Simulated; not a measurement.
# K8SnTa7O24: the cost of one run

All numbers are computed with an electronic-structure code (PAW, plane waves).

## (1) The system as built

40 atoms (8 K, 1 Sn, 7 Ta, 24 O); a = 7.971 Å, b = 7.971 Å, c = 7.971 Å, α = 90.00°, β = 90.00°, γ = 90.00°. All atoms were shaken off their sites by about 0.02 Å along each axis; atoms next to an added one may be pushed further to make room. Defect site 1: (0.500, 0.500, 0.500). Defect site 2: (0.250, 0.250, 0.250). Starting moments add up to 1 μB.

The runs, in order: (2) PBEsol relaxation at the single k point (¼, ¼, ¼), on 1 × NVIDIA H100 80GB HBM3 with 4 threads of AMD EPYC 7R13; (3) HSE06 single point at the single k point (¼, ¼, ¼), on 1 × NVIDIA H100 80GB HBM3 with 4 threads of AMD EPYC 7R13; (4) r²SCAN single point at the single k point (¼, ¼, ¼), on 4 threads of AMD EPYC 7R13.

## (2) Relaxation of the positions (PBEsol)

in.yaml

```yaml
crystal:
  lattice:
    - [7.970878, 0.000000, 0.000000]
    - [0.000000, 7.970878, 0.000000]
    - [0.000000, 0.000000, 7.970878]
  atoms:
    - { symbol: K, position: [0.997294, 0.999900, 0.000016] }
    - { symbol: K, position: [0.999524, 0.994641, 0.498748] }
    - { symbol: K, position: [0.003617, 0.501636, 0.001374] }
    - { symbol: K, position: [0.997384, 0.499942, 0.499693] }
    - { symbol: K, position: [0.500110, 0.002040, 0.001942] }
    - { symbol: K, position: [0.502887, 0.000769, 0.498919] }
    - { symbol: K, position: [0.500755, 0.504162, 0.001366] }
    - { symbol: K, position: [0.247850, 0.250301, 0.248367], spin: 0.125 }
    - { symbol: Sn, position: [0.498674, 0.500165, 0.499955], spin: 0.125 }
    - { symbol: Ta, position: [0.254305, 0.249376, 0.748254] }
    - { symbol: Ta, position: [0.251917, 0.755541, 0.248186] }
    - { symbol: Ta, position: [0.250345, 0.749592, 0.751100] }
    - { symbol: Ta, position: [0.754127, 0.248342, 0.253307] }
    - { symbol: Ta, position: [0.751865, 0.250560, 0.753263] }
    - { symbol: Ta, position: [0.748462, 0.754386, 0.251487] }
    - { symbol: Ta, position: [0.749050, 0.752683, 0.750036] }
    - { symbol: O, position: [0.251559, 0.251655, 0.998833], spin: 0.125 }
    - { symbol: O, position: [0.251126, 0.247460, 0.498068], spin: 0.125 }
    - { symbol: O, position: [0.251989, 0.750522, 0.002996] }
    - { symbol: O, position: [0.248912, 0.751730, 0.500833] }
    - { symbol: O, position: [0.750366, 0.253086, 0.003024] }
    - { symbol: O, position: [0.748692, 0.251201, 0.499288] }
    - { symbol: O, position: [0.748504, 0.750601, 0.997033] }
    - { symbol: O, position: [0.749887, 0.749162, 0.501922] }
    - { symbol: O, position: [0.997546, 0.256567, 0.250585], spin: 0.125 }
    - { symbol: O, position: [0.004395, 0.251348, 0.745392] }
    - { symbol: O, position: [0.996962, 0.751705, 0.255081] }
    - { symbol: O, position: [0.002104, 0.749777, 0.751197] }
    - { symbol: O, position: [0.496988, 0.247369, 0.253041], spin: 0.125 }
    - { symbol: O, position: [0.501058, 0.245449, 0.748700] }
    - { symbol: O, position: [0.500852, 0.750182, 0.246003] }
    - { symbol: O, position: [0.502909, 0.750568, 0.750238] }
    - { symbol: O, position: [0.246074, 0.995057, 0.255097], spin: 0.125 }
    - { symbol: O, position: [0.248603, 0.002933, 0.752327] }
    - { symbol: O, position: [0.250002, 0.500518, 0.251012], spin: 0.125 }
    - { symbol: O, position: [0.245057, 0.500171, 0.748299] }
    - { symbol: O, position: [0.748875, 0.000821, 0.253439] }
    - { symbol: O, position: [0.753670, 0.001322, 0.748644] }
    - { symbol: O, position: [0.749217, 0.502777, 0.248291] }
    - { symbol: O, position: [0.747130, 0.502680, 0.748095] }
  symmetry: { detect: false }
kpoints:
  mp_grid: { grid: [1, 1, 1], shift: [0.25, 0.25, 0.25] }
hamiltonian:
  xc: pbesol
magnetization:
  spin_polarized: true
scf:
  occupations: { method: fermi_dirac, width: 0.01 }
relax:
  f_tol: 0.03
  max_steps: 80
  escape_saddle: false
  adjacent_minimum: "off"
output:
  forces: true
  eigenvalues: true
  populations: true
  write_density: true
  write_potential: true
  elf: true
  volumetric_format: npy
```

Run with:

```console
dft run in.yaml --threads 4 --pin off --max-ram 42750MiB --runs-dir r --events-out ev --progress --plain --backend cuda --devices 0, --max-vram 37GiB
```

**Question.** How long does this run take on 1 × NVIDIA H100 80GB HBM3 with 4 threads of AMD EPYC 7R13, shared host, and how much memory does it need?

About 38 s, with a peak of 1.4 GiB on the host.
